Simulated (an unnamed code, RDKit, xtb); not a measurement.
**[C6H7F2]+: ranking a sample of isomers**

Which of a sample of isomers of [C6H7F2]+ (charge +1) is the most stable in the gas at 298.15 K, and what are its properties? The sample is small against all isomers, and the most stable one of this formula need not be in it.

Plan: many cheap relaxations first (GFN2-xTB), then density-functional screening, relaxation at B3LYP/def2-SVP, vibrations (at GFN2-xTB) and a final energy. The numbers are computed, not measured.

1 further run of the same task is left out (set aside as unsound or not needed).

### Step 1. Possible bonding patterns

Isomers were taken from a list of plausible structures; this is a sample, not all of them. That gives 10 candidates.

| label | SMILES | spin |
| --- | --- | --- |
| c179 | FC(F)[C@@H]1[CH+]C=CC1 | singlet |
| c212 | C#C[C+](C)CC(F)F | singlet |
| c228 | FC[C@@H]1CC=C[C+]1F | singlet |
| c241 | C#CC[C+](C)C(F)F | singlet |
| c255 | FC(F)CC[c+]1cc1 | singlet |
| c275 | C[C+](C)C#CC(F)F | singlet |
| c335 | C[C+]1CC=C1C(F)F | singlet |
| c407 | C[c+]1cc1[C@H](F)CF | singlet |
| c630 | C[c+]1cc1C(C)(F)F | singlet |
| c681 | C[c+]1c(F)c1[C@H](C)F | singlet |

Candidates are built by distance geometry, with a force field where one applies, in up to four conformers (letters a to d).

### Step 2. Cheap relaxation of all starts

All 26 starts are relaxed the same way. One of them, c212b (taken from a list of plausible isomers, embedded by distance geometry and MMFF94), in full:

start.xyz reads:

```xyz
15
c212b
C     -1.208248    -0.211413     0.723917
C     -0.675203    -0.911923    -0.132977
C     -0.060053    -1.753408    -1.096999
C      1.046388    -2.644461    -0.690690
C     -0.560164    -1.782468    -2.499846
C     -1.183697    -3.110476    -2.919621
F     -2.138470    -3.466169    -2.085190
F     -0.222512    -4.034756    -2.955227
H     -1.687867     0.391825     1.430173
H      1.500854    -2.325987     0.208841
H      0.642571    -3.680678    -0.608645
H      1.806755    -2.609514    -1.438747
H      0.229894    -1.507930    -3.160365
H     -1.311119    -0.965050    -2.608869
H     -1.582285    -3.027306    -3.979687
```

Command:

```
$ xtb start.xyz --gfn 2 --opt --chrg 1
```

Log, shortened:

```text
* xtb version 6.7.1
[...]
          :  # basis functions                  39          :
[...]
          :  # electrons                        44          :
[...]
          :  Hamiltonian                  GFN2-xTB          :
[...]
          :  net charge                          1          :
          :  unpaired electrons                  0          :
[...]
   *** convergence criteria satisfied after 12 iterations ***
[...]
   *** GEOMETRY OPTIMIZATION CONVERGED AFTER 27 ITERATIONS ***
[...]
   *** convergence criteria satisfied after 3 iterations ***
[...]
         ::                     SUMMARY                     ::
         :::::::::::::::::::::::::::::::::::::::::::::::::::::
         :: total energy             -25.326158441036 Eh    ::
         :: gradient norm              0.000731141780 Eh/a0 ::
         :: HOMO-LUMO gap              2.327154395351 eV    ::
         ::.................................................::
         :: SCC energy               -25.659150456295 Eh    ::
         :: -> isotropic ES            0.125857637814 Eh    ::
         :: -> anisotropic ES         -0.018901480877 Eh    ::
         :: -> anisotropic XC          0.007921332161 Eh    ::
         :: -> dispersion             -0.008468570699 Eh    ::
         :: repulsion energy           0.332992015259 Eh    ::
         :: add. restraining           0.000000000000 Eh    ::
         :: total charge               1.000000000000 e     ::
         :::::::::::::::::::::::::::::::::::::::::::::::::::::
[...]
        22        2.0000           -0.6363997             -17.3173 (HOMO)
        23                         -0.5508783             -14.9902 (LUMO)
[...]
     #   Z          covCN         q      C6AA      α(0)
     1   6          1.909     0.029    30.370     8.900
     2   6          1.978     0.042    29.996     8.845
     3   6          2.946     0.161    24.515     8.121
     4   6          3.761    -0.137    23.184     6.864
     5   6          3.811    -0.089    22.193     6.706
     6   6          3.469     0.314    17.567     6.291
     7   9          0.787    -0.185    11.080     3.932
     8   9          0.787    -0.190    11.134     3.942
     9   1          0.927     0.191     1.147     1.675
    10   1          0.925     0.128     1.550     1.947
    11   1          0.922     0.201     1.096     1.637
    12   1          0.924     0.155     1.359     1.823
    13   1          0.924     0.126     1.562     1.954
    14   1          0.924     0.135     1.501     1.916
[...]
     #   Z sym  total        # sym  WBO       # sym  WBO       # sym  WBO
 ---------------------------------------------------------------------------
     1   6      3.878 --     2      2.630     9      0.942     3      0.111
     2   6      3.985 --     1      2.630     3      1.290
     3   6      3.898 --     2      1.290     4      1.193     5      1.085
                             1      0.111
     4   6      3.976 --     3      1.193    10      0.962    12      0.898
                            11      0.815
     5   6      3.975 --     3      1.085    13      0.950    14      0.937
                             6      0.884
     6   6      3.857 --     7      0.980     8      0.970    15      0.929
                             5      0.884
     7   9      1.101 --     6      0.980
     8   9      1.096 --     6      0.970
     9   1      0.963 --     1      0.942
[...]
molecular dipole:
                 x           y           z       tot (Debye)
 q only:        0.057      -3.023      -2.387
   full:        0.022      -2.958      -2.509       9.859
molecular quadrupole (traceless):
[...]
          | TOTAL ENERGY              -25.326158441036 Eh   |
          | GRADIENT NORM               0.000731141780 Eh/α |
          | HOMO-LUMO GAP               2.327154395351 eV   |
           -------------------------------------------------
[...]
```

### Step 3. What the search left

26 of the 26 relaxations converged; 4 ended on a minimum already found. 22 distinct structures remain:

| label | start | SMILES after | spin | energy (kcal/mol) | note |
| --- | --- | --- | --- | --- | --- |
| c228b | drawn | FC[C@@H]1CC=C[C+]1F | singlet | 0.0 |  |
| c228a | drawn | FC[C@@H]1CC=C[C+]1F | singlet | 1.7 |  |
| c228c | drawn | FC[C@@H]1CC=C[C+]1F | singlet | 2.9 |  |
| c179c | drawn | FC(F)[C@@H]1[CH+]C=CC1 | singlet | 3.4 |  |
| c179b | drawn | FC(F)[C@@H]1[CH+]C=CC1 | singlet | 3.9 |  |
| c179a | drawn | FC(F)[C@@H]1[CH+]C=CC1 | singlet | 5.0 |  |
| c335a | drawn | [CH3][C]1[CH2][CH][C]1[CH]([F])[F] ‡ | singlet | 30.8 |  |
| c275a | drawn | C[C+](C)C#CC(F)F | singlet | 34.3 |  |
| c212b | drawn | C#C[C+](C)CC(F)F | singlet | 34.8 |  |
| c255c | drawn | FC(F)CC[c+]1cc1 | singlet | 35.8 |  |
| c407c | drawn | C[c+]1cc1[C@H](F)CF | singlet | 35.9 |  |
| c407d | drawn | C[c+]1cc1[C@H](F)CF | singlet | 36.1 |  |
| c407b | drawn | C[c+]1cc1[C@H](F)CF | singlet | 36.5 |  |
| c630a | drawn | C[c+]1cc1C(C)(F)F | singlet | 36.5 |  |
| c212a | drawn | C#C[C+](C)CC(F)F | singlet | 37.5 |  |
| c681b | drawn | C[c+]1c(F)c1[C@H](C)F | singlet | 37.8 |  |
| c212c | drawn | C#C[C+](C)CC(F)F | singlet | 38.2 |  |
| c681a | drawn | C[c+]1c(F)c1[C@H](C)F | singlet | 38.9 |  |
| c255b | drawn | FC(F)CC[c+]1cc1 | singlet | 39.2 |  |
| c255d | drawn | FC(F)CC[c+]1cc1 | singlet | 41.9 |  |
| c241b | drawn | [CH][C]1[CH2][C]1([CH3])[CH]([F])[F] ‡ | singlet | 44.1 | bonds changed |
| c241a | drawn | [CH][C]1[CH2][C]1([CH3])[CH]([F])[F] ‡ | singlet | 46.6 | bonds changed |

‡ marks the bonded skeleton alone, with all bonds drawn single: no Lewis structure was assigned that passes a check against the bond lengths.

### Step 4. Second filter: single points

A choice of the minima (the low ones first, few conformers of a pattern, up to a cap) and the lowest that fell apart get a single point at r2SCAN-D4/def2-SVP on the tight-binding geometry, and one at HF/STO-3G for comparison. The lowest singlets are also tried as triplets at the same geometry (label ending in t). Within 30 kcal/mol but not screened, among others: c228c, c179a. The first, c228b:

input.yaml reads:

```yaml
basis:
  gaussian: {orbitals: def2-SVP}
crystal:
  periodic: [false, false, false]
  atoms:
    - {symbol: C, position_ang: [-1.932303, 1.283830, -0.598763]}
    - {symbol: C, position_ang: [-1.559048, -0.151134, -0.130513]}
    - {symbol: C, position_ang: [-2.316679, -0.606811, 1.121413]}
    - {symbol: C, position_ang: [-1.280091, -0.890466, 2.111163]}
    - {symbol: C, position_ang: [-0.015599, -0.667580, 1.615460]}
    - {symbol: C, position_ang: [-0.148054, -0.242402, 0.299548]}
    - {symbol: F, position_ang: [-1.832433, 2.123619, 0.463779]}
    - {symbol: F, position_ang: [0.822866, 0.070156, -0.486758]}
    - {symbol: H, position_ang: [-2.967871, 1.312264, -0.950672]}
    - {symbol: H, position_ang: [-1.248570, 1.637045, -1.376961]}
    - {symbol: H, position_ang: [-1.736106, -0.800855, -0.996556]}
    - {symbol: H, position_ang: [-2.964333, -1.475158, 0.955165]}
    - {symbol: H, position_ang: [-2.993268, 0.168275, 1.506943]}
    - {symbol: H, position_ang: [-1.498336, -1.228256, 3.112895]}
    - {symbol: H, position_ang: [0.917632, -0.789007, 2.138506]}
total_charge: 1
hamiltonian: {xc: r2scan, dispersion: d4}
scf: {lower_state_search: "off"}
```

Command:

```
$ dft run input.yaml --threads 4 --pin off --max-ram 7830MiB --events-out events.jsonl --progress --plain --runs-dir runs
```

Log, shortened:

```text
Warning: RAYON_NUM_THREADS=4 ignored (pool sized by the plan → 4); use --threads N
Functional definition: r2SCAN
  name "r2SCAN"
[...]
1650 factors; their error is unknown
[...]
mean field -11746.40727163 eV, -431.6725052317 hartree, gradient 8.0e-6 eV, S^2 0.000000; 0 other end points of the search recorded, 0 dependent functions left out
reference -11746.40728061 eV, -431.6725055614 hartree; 30, 30 occupied and 117, 117 virtual orbitals, 1650 factors
Total energy: -11746.49200857 eV, -431.6756192566 hartree
Checks for a lower state left out: stability, starts, cluster_reference, orbital_swaps, neighbouring_geometries, increment
```

It took 1.9 s on 4 threads of Arm Neoverse V1, shared host; peak memory 0.2 GiB.

Relative energies in kcal/mol, each column from its lowest structure that stays in one piece:

| label | SMILES | spin | GFN2-xTB | HF/STO-3G | r2SCAN-D4/def2-SVP |
| --- | --- | --- | --- | --- | --- |
| c228b | FC[C@@H]1CC=C[C+]1F | singlet | 0.0 | 0.0 | 0.0 |
| c179b | FC(F)[C@@H]1[CH+]C=CC1 | singlet | 3.9 | 11.6 | 1.1 |
| c179c | FC(F)[C@@H]1[CH+]C=CC1 | singlet | 3.4 | 12.6 | 1.3 |
| c228a | FC[C@@H]1CC=C[C+]1F | singlet | 1.7 | 2.5 | 2.7 |
| c179bt | FC(F)[C@@H]1[CH+]C=CC1 | triplet | – | – | 65.5 |
| c228bt | FC[C@@H]1CC=C[C+]1F | triplet | – | – | 72.5 |

### Step 5. Third filter: density-functional geometries

3 candidates are relaxed at B3LYP/def2-SVP (chosen among the lowest in one piece, one conformer a pattern, with other spins of them). The first, c228b:

input.yaml, as its differences from that of step 4:

```diff
@@ -1,3 +1,4 @@
 basis:
-  gaussian: {orbitals: def2-SVP}
+  gaussian:
+    orbitals: def2-SVP
 crystal:
@@ -21,3 +22,7 @@
 total_charge: 1
-hamiltonian: {xc: r2scan, dispersion: d4}
-scf: {lower_state_search: "off"}
+scf:
+  lower_state_search: "off"
+relax:
+  f_tol: 0.006
+hamiltonian:
+  xc: {name: B3LYP}
```

Command:

```
$ dft run input.yaml --threads 4 --pin off --max-ram 7830MiB --events-out events.jsonl --progress --plain --runs-dir runs
```

Log, shortened:

```text
Warning: RAYON_NUM_THREADS=4 ignored (pool sized by the plan → 4); use --threads N
[...]
Functional definition: B3LYP
  name "B3LYP"
[...]
1669 factors; integrals over basis functions are off by at most 3.6e-4 eV
[...]
mean field -11752.51277629 eV, -431.8968783895 hartree, gradient 2.0e-6 eV, S^2 0.000000; 0 other end points of the search recorded, 0 dependent functions left out
[...]
reference -11752.51302966 eV, -431.8968877005 hartree; 30, 30 occupied and 117, 117 virtual orbitals, 1669 factors
relax step   1: F+E_penalty+E_count = -11752.51277629 eV  Δ(F+E_penalty+E_count) = +0.000e0 eV  max|allowed force component| = 5.841e-1 eV/Å  Δτ_max = 0.0000 Å  (17 SCF iters, accepted)
[...]
relax step   3: F+E_penalty+E_count = -11752.57068254 eV  Δ(F+E_penalty+E_count) = -6.424e-3 eV  max|allowed force component| = 8.880e-2 eV/Å  Δτ_max = 0.0251 Å  (21 SCF iters, accepted)
[...]
Atom 6 at    -1.796274     2.172762     0.413854 Å, force    -0.000284    -0.001482    -0.001068 eV/Å
Atom 7 at     0.812223     0.143141    -0.429220 Å, force    -0.001072     0.000240    -0.000312 eV/Å
Atom 8 at    -2.990708     1.296203    -0.972872 Å, force    -0.000109     0.000186    -0.000738 eV/Å
Atom 9 at    -1.286541     1.594058    -1.460874 Å, force     0.000128     0.000365    -0.000678 eV/Å
Atom 10 at    -1.699198    -0.812545    -0.977544 Å, force     0.000009    -0.000572     0.000544 eV/Å
Atom 11 at    -2.998014    -1.455152     0.954254 Å, force     0.001080     0.000712     0.000286 eV/Å
Atom 12 at    -2.980709     0.199470     1.552621 Å, force     0.001093    -0.000255    -0.000226 eV/Å
Atom 13 at    -1.489573    -1.315387     3.110804 Å, force     0.000899     0.000224     0.000319 eV/Å
Atom 14 at     0.951318    -0.838787     2.147449 Å, force    -0.000344    -0.000316     0.000567 eV/Å
Dipole moment:    -0.196402    -0.824100     0.258134 e Å
Checks for a lower state left out: stability, starts, cluster_reference, orbital_swaps, neighbouring_geometries, increment
```

It took 23 s on 4 threads of Arm Neoverse V1, shared host; peak memory 0.4 GiB.

Energy change by step (eV): 0.0000, -0.0515, -0.0579, -0.0585, -0.0589, -0.0591, -0.0594, -0.0594, -0.0595, -0.0595.

After the run. Bond lengths: C1–C2 1.544 Å, C2–C3 1.541 Å, C3–C4 1.482 Å, C4–C5 1.381 Å, C2–C6 1.486 Å, C5–C6 1.399 Å, C1–F7 1.371 Å, C6–F8 1.281 Å, C1–H9 1.102 Å, C1–H10 1.102 Å, C2–H11 1.109 Å, C3–H12 1.106 Å, C3–H13 1.107 Å, C4–H14 1.095 Å, C5–H15 1.091 Å. Some angles: C1–C2–C3 115.3°, C1–C2–C6 112.7°, C3–C2–C6 101.6°, C2–C1–F7 108.1°, C2–C3–C4 104.8°, C3–C4–C5 113.0°, C4–C5–C6 106.0°, C2–C6–C5 114.5°, C2–C6–F8 121.5°, C5–C6–F8 124.1°.

### Step 6. The relaxed candidates

| label | spin | r2SCAN-D4/def2-SVP (kcal/mol) | B3LYP/def2-SVP, relaxed (kcal/mol) | time |
| --- | --- | --- | --- | --- |
| c228b | singlet | 0.0 | 0.0 | 23 s |
| c179b | singlet | 1.1 | 1.2 | 29 s |
| c179bt | triplet | 65.5 | 65.8 | 70 s |

c228b: Bond lengths: C1–C2 1.544 Å, C2–C3 1.541 Å, C3–C4 1.482 Å, C4–C5 1.381 Å, C2–C6 1.486 Å, C5–C6 1.399 Å, C1–F7 1.371 Å, C6–F8 1.281 Å, C1–H9 1.102 Å, C1–H10 1.102 Å, C2–H11 1.109 Å, C3–H12 1.106 Å, C3–H13 1.107 Å, C4–H14 1.095 Å, C5–H15 1.091 Å. Some angles: C1–C2–C3 115.3°, C1–C2–C6 112.7°, C3–C2–C6 101.6°, C2–C1–F7 108.1°, C2–C3–C4 104.8°, C3–C4–C5 113.0°, C4–C5–C6 106.0°, C2–C6–C5 114.5°, C2–C6–F8 121.5°, C5–C6–F8 124.1°.

c179b: Bond lengths: C1–C2 1.552 Å, C2–C3 1.482 Å, C3–C4 1.390 Å, C4–C5 1.394 Å, C2–C6 1.537 Å, C5–C6 1.473 Å, C1–F7 1.351 Å, C1–F8 1.345 Å, C1–H9 1.103 Å, C2–H10 1.110 Å, C3–H11 1.095 Å, C4–H12 1.091 Å, C5–H13 1.096 Å, C6–H14 1.109 Å, C6–H15 1.108 Å. Some angles: C1–C2–C3 112.4°, C1–C2–C6 115.8°, C3–C2–C6 103.7°, C2–C1–F7 108.5°, C2–C1–F8 108.4°, F7–C1–F8 109.0°, C2–C3–C4 112.1°, C3–C4–C5 107.8°, C4–C5–C6 112.2°, C2–C6–C5 104.1°.

c179bt: Bond lengths: C1–C2 1.567 Å, C2–C3 1.489 Å, C3–C4 1.442 Å, C4–C5 1.447 Å, C2–C6 1.563 Å, C5–C6 1.484 Å, C1–F7 1.346 Å, C1–F8 1.339 Å, C1–H9 1.106 Å, C2–H10 1.111 Å, C3–H11 1.091 Å, C4–H12 1.096 Å, C5–H13 1.092 Å, C6–H14 1.114 Å, C6–H15 1.104 Å. Some angles: C1–C2–C3 112.3°, C1–C2–C6 113.9°, C3–C2–C6 105.2°, C2–C1–F7 108.8°, C2–C1–F8 108.7°, F7–C1–F8 109.4°, C2–C3–C4 108.2°, C3–C4–C5 110.2°, C4–C5–C6 108.9°, C2–C6–C5 104.9°.

### Step 7. Vibrations and thermal terms

The lowest few in one piece go on as finalists. In this search the thermal terms come from GFN2-xTB at its own nearest minimum. The first, c228b:

start.xyz reads:

```xyz
15
c228b
C     -1.944059     1.294865    -0.628465
C     -1.570178    -0.115917    -0.124923
C     -2.330920    -0.590611     1.128709
C     -1.272550    -0.927511     2.109668
C      0.001219    -0.692932     1.631844
C     -0.158229    -0.208138     0.329347
F     -1.796274     2.172762     0.413854
F      0.812223     0.143141    -0.429220
H     -2.990708     1.296203    -0.972872
H     -1.286541     1.594058    -1.460874
H     -1.699198    -0.812545    -0.977544
H     -2.998014    -1.455152     0.954254
H     -2.980709     0.199470     1.552621
H     -1.489573    -1.315387     3.110804
H      0.951318    -0.838787     2.147449
```

Command:

```
$ xtb start.xyz --gfn 2 --ohess tight --chrg 1
```

Log, shortened:

```text
* xtb version 6.7.1
[...]
          :  # basis functions                  39          :
[...]
          :  # electrons                        44          :
[...]
          :  Hamiltonian                  GFN2-xTB          :
[...]
          :  net charge                          1          :
          :  unpaired electrons                  0          :
[...]
   *** convergence criteria satisfied after 11 iterations ***
[...]
   *** GEOMETRY OPTIMIZATION CONVERGED AFTER 11 ITERATIONS ***
[...]
   *** convergence criteria satisfied after 3 iterations ***
[...]
         ::                     SUMMARY                     ::
         :::::::::::::::::::::::::::::::::::::::::::::::::::::
         :: total energy             -25.381552649688 Eh    ::
         :: gradient norm              0.000166252306 Eh/a0 ::
         :: HOMO-LUMO gap              2.096283594770 eV    ::
         ::.................................................::
         :: SCC energy               -25.659604496364 Eh    ::
         :: -> isotropic ES            0.122523284271 Eh    ::
         :: -> anisotropic ES         -0.013029362347 Eh    ::
         :: -> anisotropic XC          0.003714941960 Eh    ::
         :: -> dispersion             -0.008799293353 Eh    ::
         :: repulsion energy           0.278051846676 Eh    ::
         :: add. restraining           0.000000000000 Eh    ::
         :: total charge               1.000000000000 e     ::
         :::::::::::::::::::::::::::::::::::::::::::::::::::::
[...]
        22        2.0000           -0.6257464             -17.0274 (HOMO)
        23                         -0.5487095             -14.9311 (LUMO)
[...]
molecular dipole:
                 x           y           z       tot (Debye)
 q only:       -2.940      -1.253       1.356
   full:       -2.894      -1.353       1.258       8.727
molecular quadrupole (traceless):
[...]
          | TOTAL ENERGY              -25.381552649685 Eh   |
          | TOTAL ENTHALPY            -25.260305219108 Eh   |
          | TOTAL FREE ENERGY         -25.300792127425 Eh   |
          | GRADIENT NORM               0.000166181755 Eh/α |
[...]
```

### Step 8. Zero-point energy and free-energy terms

As xtb prints them, at 298.15 K, with its own treatment of low modes:

| label | SMILES | spin | lowest mode (cm⁻¹) | zero-point (kcal/mol) | G − E (kcal/mol) |
| --- | --- | --- | --- | --- | --- |
| c228b | FC[C@@H]1CC=C[C+]1F | singlet | 76 | 70.8 | 50.7 |
| c179b | FC(F)[C@@H]1[CH+]C=CC1 | singlet | 76 | 70.2 | 50.0 |
| c179bt | FC(F)[C@@H]1[CH+]C=CC1 | triplet | 66 | 68.0 | 47.6 |

### Step 9. Last filter: a higher level

Single points at CCSD(T)/def2-SVP + MP2/def2-TZVPP - MP2/def2-SVP on the refined geometries decide the order.

c228b, CCSD(T)/def2-SVP:

input.yaml reads:

```yaml
crystal:
  periodic: [false, false, false]
  atoms:
    - symbol: C
      position_ang: [-1.944059, 1.294865, -0.628465]
    - symbol: C
      position_ang: [-1.570178, -0.115917, -0.124923]
    - symbol: C
      position_ang: [-2.330920, -0.590611, 1.128709]
    - symbol: C
      position_ang: [-1.272550, -0.927511, 2.109668]
    - symbol: C
      position_ang: [0.001219, -0.692932, 1.631844]
    - symbol: C
      position_ang: [-0.158229, -0.208138, 0.329347]
    - symbol: F
      position_ang: [-1.796274, 2.172762, 0.413854]
    - symbol: F
      position_ang: [0.812223, 0.143141, -0.429220]
    - symbol: H
      position_ang: [-2.990708, 1.296203, -0.972872]
    - symbol: H
      position_ang: [-1.286541, 1.594058, -1.460874]
    - symbol: H
      position_ang: [-1.699198, -0.812545, -0.977544]
    - symbol: H
      position_ang: [-2.998014, -1.455152, 0.954254]
    - symbol: H
      position_ang: [-2.980709, 0.199470, 1.552621]
    - symbol: H
      position_ang: [-1.489573, -1.315387, 3.110804]
    - symbol: H
      position_ang: [0.951318, -0.838787, 2.147449]
basis:
  gaussian:
    orbitals: def2-SVP
total_charge: 1
correlation:
  method: ccsd_t
  frozen_orbitals: {C: 1, H: 0, F: 1}
```

Command:

```
$ dft run input.yaml --threads 4 --pin off --max-ram 7830MiB --events-out events.jsonl --progress --plain --runs-dir runs
```

Log, shortened:

```text
Warning: RAYON_NUM_THREADS=4 ignored (pool sized by the plan → 4); use --threads N
Functional definition: HF
  name "HF"
[...]
1499 factors; integrals over basis functions are off by at most 1.1e-3 eV
[...]
mean field -11688.42295386 eV, -429.5416208567 hartree, gradient 1.4e-6 eV, S^2 0.000000; 0 other end points of the search recorded, 0 dependent functions left out
8 core orbitals not correlated: weight in the atoms' cores, before any rotation towards them, 1.000 or more for the frozen orbitals, at most 0.000 for the correlated occupied ones
reference -11688.42295386 eV, -429.5416208567 hartree; 22, 22 occupied and 117, 117 virtual orbitals, 1499 factors
second order -30.99612657 eV of doubles, -0.00000000 eV of singles
cycle   1  -31.55593130 eV  change   -5.6e-1 eV  update   1.4e-1
[...]
cycle  11  -32.53121361 eV  change    4.0e-5 eV  update   2.2e-5
perturbative correction -1.07059471 eV, -0.0393436300 hartree
Total energy: -11722.02476218 eV, -430.7764645363 hartree
```

It took 40 s on 4 threads of Arm Neoverse V1, shared host; peak memory 1.4 GiB.

(Part 1 of 2 ends here.)
